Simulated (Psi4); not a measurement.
# BP86/6-311+G(d,p) (ints tolerance 1e-06, sweep point 3) run of CH3BClFO (SMILES COB(F)Cl)

What is the vertical ionisation energy of CH3BClFO at BP86/6-311+G** (ints tolerance 1e-06, sweep point 3)? 

The calculation is run with Psi4 1.11.

4 further runs of the same task are left out: 4 set aside as unsound or not needed. Runs told in other sessions of the task aren't counted.

### Step 1. The system as given

CH3BClFO has 8 atoms, charge 0, and is taken as a singlet. SMILES: `COB(F)Cl`. Geometry: relaxed at PBE0-D4/def2-TZVP. This is one conformer, not always the lowest.

Bond lengths: C1–O2 1.414 Å, O2–B3 1.333 Å, B3–F4 1.320 Å, B3–Cl5 1.765 Å, C1–H6 1.091 Å, C1–H7 1.090 Å, C1–H8 1.091 Å. Angles: C1–O2–B3 126.0°, O2–B3–F4 118.3°, O2–B3–Cl5 124.1°, F4–B3–Cl5 117.7°, O2–C1–H6 108.6°, O2–C1–H7 108.2°, O2–C1–H8 111.7°, H6–C1–H7 109.1°, H6–C1–H8 109.5°, H7–C1–H8 109.7°.

### Step 2. The energy at BP86/6-311+G(d,p) (ints tolerance 1e-06, sweep point 3)

Contents of ch3bclfo.inp:

```
memory 1600 mb

molecule {
  C      0.662000    -0.415400     0.804600
  O     -0.122300    -0.654500    -0.347500
  B     -0.782400     0.264900    -1.051400
  F     -1.466600    -0.129900    -2.108800
  Cl    -0.801800     1.985600    -0.658500
  H      1.700600    -0.658800     0.576000
  H      0.308900    -1.072800     1.599700
  H      0.593700     0.623700     1.130000
  symmetry c1
}

set {
  basis                6-311+G**
  reference            rks
  puream               true
  scf_type             direct
  dft_radial_points    99
  dft_spherical_points 590
  ints_tolerance       1e-06
  maxiter              60
}

energy('bp86')
```

The run is started by

```console
psi4 -i ch3bclfo.inp -o ch3bclfo.out -n 1
```

ch3bclfo.out:

```text
[...]
  Running in c1 symmetry.
[...]
  Nuclear repulsion =  212.301069255723689
[...]
  Multiplicity = 1
[...]
  Nalpha       = 24
  Nbeta        = 24
[...]
    Number of basis functions: 136
[...]
   @DF-RKS iter   1:  -699.91089331501996   -1.15604e-01   7.02819e-03 ADIIS/DIIS
[...]
   @RKS iter  11:  -700.29252207323179   -4.32252e-08   7.04543e-07 DIIS
[...]
    Orbital Energies [Eh]
    ---------------------
    Doubly Occupied:
       1A   -100.752703     2A    -24.291695     3A    -18.813030
       4A     -9.964032     5A     -9.200408     6A     -7.023638
       7A     -7.017420     8A     -7.015910     9A     -6.631890
      10A     -1.132052    11A     -0.989651    12A     -0.777753
      13A     -0.668869    14A     -0.519986    15A     -0.486812
      16A     -0.457321    17A     -0.447011    18A     -0.411073
      19A     -0.406606    20A     -0.367059    21A     -0.320629
      22A     -0.312363    23A     -0.297165    24A     -0.292814
[...]
  @RKS Final Energy:  -700.29252207323179
   => Energetics <=
    Nuclear Repulsion Energy =            212.3010692557236894
    One-Electron Energy =               -1386.6255003545945783
    Two-Electron Energy =                 532.0749720602353818
    DFT Exchange-Correlation Energy =     -58.0430630345961944
    Empirical Dispersion Energy =           0.0000000000000000
    VV10 Nonlocal Energy =                  0.0000000000000000
    Total Energy =                       -700.2925220732317939
[...]
 Multipole Moments:
 ------------------------------------------------------------------------------------
     Multipole            Electronic (a.u.)      Nuclear  (a.u.)        Total (a.u.)
 ------------------------------------------------------------------------------------
 L = 1.  Multiply by 2.5417464519 to convert [e a0] to [Debye]
 Dipole X            :         -4.7210613            5.3062687            0.5852075
 Dipole Y            :          2.8681156           -2.9921824           -0.1240668
 Dipole Z            :         -5.9085771            6.6954961            0.7869189
 Magnitude           :                                                    0.9884846
[...]
```

Wall time 46 s (1 thread of Intel Xeon Platinum 8375C at 2.90GHz (Ice Lake), shared host); peak memory 0.99 GiB.

### Step 3. The doublet cation

Contents of input.in:

```
memory 1.6 GB

molecule system {
  1 2
  C      0.662000    -0.415400     0.804600
  O     -0.122300    -0.654500    -0.347500
  B     -0.782400     0.264900    -1.051400
  F     -1.466600    -0.129900    -2.108800
  Cl    -0.801800     1.985600    -0.658500
  H      1.700600    -0.658800     0.576000
  H      0.308900    -1.072800     1.599700
  H      0.593700     0.623700     1.130000
  units angstrom
  symmetry c1
}

set {
  basis 6-311+G**
  reference uks
  puream true
  scf_type direct
  dft_radial_points 99
  dft_spherical_points 590
  ints_tolerance 1e-06
  maxiter 100
}

E, wfn = energy("bp86", return_wfn=True)
print_variables()
```

The run is started by

```console
psi4 -n 1 input.in input.out
```

input.out:

```text
[...]
  Running in c1 symmetry.
[...]
  Nuclear repulsion =  212.301069255723689
[...]
  Multiplicity = 2
[...]
  Nalpha       = 24
  Nbeta        = 23
[...]
    Number of basis functions: 136
[...]
   @DF-UKS iter   1:  -699.43725141327695    3.58038e-01   7.02303e-03 DIIS/ADIIS
[...]
   @UKS iter  26:  -699.87891298045179   -3.81999e-09   1.29596e-07 DIIS
[...]
   @S^2 Observed:                7.528470603E-01
[...]
    Orbital Energies [Eh]
    ---------------------
    Alpha Occupied:
       1A   -101.028751     2A    -24.509969     3A    -19.112838
       4A    -10.205923     5A     -9.473456     6A     -7.297152
       7A     -7.294749     8A     -7.286517     9A     -6.878760
      10A     -1.347385    11A     -1.271173    12A     -1.039785
      13A     -0.921144    14A     -0.763992    15A     -0.710383
      16A     -0.707694    17A     -0.705192    18A     -0.642707
      19A     -0.631693    20A     -0.591137    21A     -0.573494
      22A     -0.566399    23A     -0.564187    24A     -0.543836
    Alpha Virtual:
      25A     -0.260984    26A     -0.206922    27A     -0.175450
[...]
  @UKS Final Energy:  -699.87891298045179
   => Energetics <=
    Nuclear Repulsion Energy =            212.3010692557236894
    One-Electron Energy =               -1374.6253352900969276
    Two-Electron Energy =                 520.1248940991386007
    DFT Exchange-Correlation Energy =     -57.6795410452170572
    Empirical Dispersion Energy =           0.0000000000000000
    VV10 Nonlocal Energy =                  0.0000000000000000
    Total Energy =                       -699.8789129804517870
  UHF NO Occupations:
  HONO-2 :   22  A 1.9999039
  HONO-1 :   23  A 1.9989581
[...]
 Multipole Moments:
 ------------------------------------------------------------------------------------
     Multipole            Electronic (a.u.)      Nuclear  (a.u.)        Total (a.u.)
 ------------------------------------------------------------------------------------
 L = 1.  Multiply by 2.5417464519 to convert [e a0] to [Debye]
 Dipole X            :         -4.0835085            5.3062687            1.2227603
 Dipole Y            :          2.7484395           -2.9921824           -0.2437429
 Dipole Z            :         -5.0756907            6.6954961            1.6198054
 Magnitude           :                                                    2.0440946
[...]
```

Wall time 2.9 min (1 thread of Intel Xeon Platinum 8375C at 2.90GHz (Ice Lake), shared host); peak memory 0.99 GiB.

### Step 4. Results

At BP86/6-311+G** (ints tolerance 1e-06, sweep point 3):

```
                                          quantity          value
                    singlet CH3BClFO: total energy  -700.29252 Eh
                   singlet CH3BClFO: dipole moment         2.51 D
                     singlet CH3BClFO: HOMO energy       -7.97 eV
                     singlet CH3BClFO: LUMO energy       -0.62 eV
                   singlet CH3BClFO: HOMO–LUMO gap        7.35 eV
                      doublet cation: total energy  -699.87891 Eh
doublet cation: HOMO energy (highest over α and β)      -14.58 eV
 doublet cation: LUMO energy (lowest over α and β)      -14.54 eV
                              doublet cation: ⟨S²⟩          0.753
vertical ionisation energy (to the doublet cation)      11.255 eV
```

What this shows: The vertical ionisation energy comes to 11.25 eV (1086 kJ/mol). The negative HOMO energy of the first species, 7.97 eV, lies 3.29 eV below that difference.
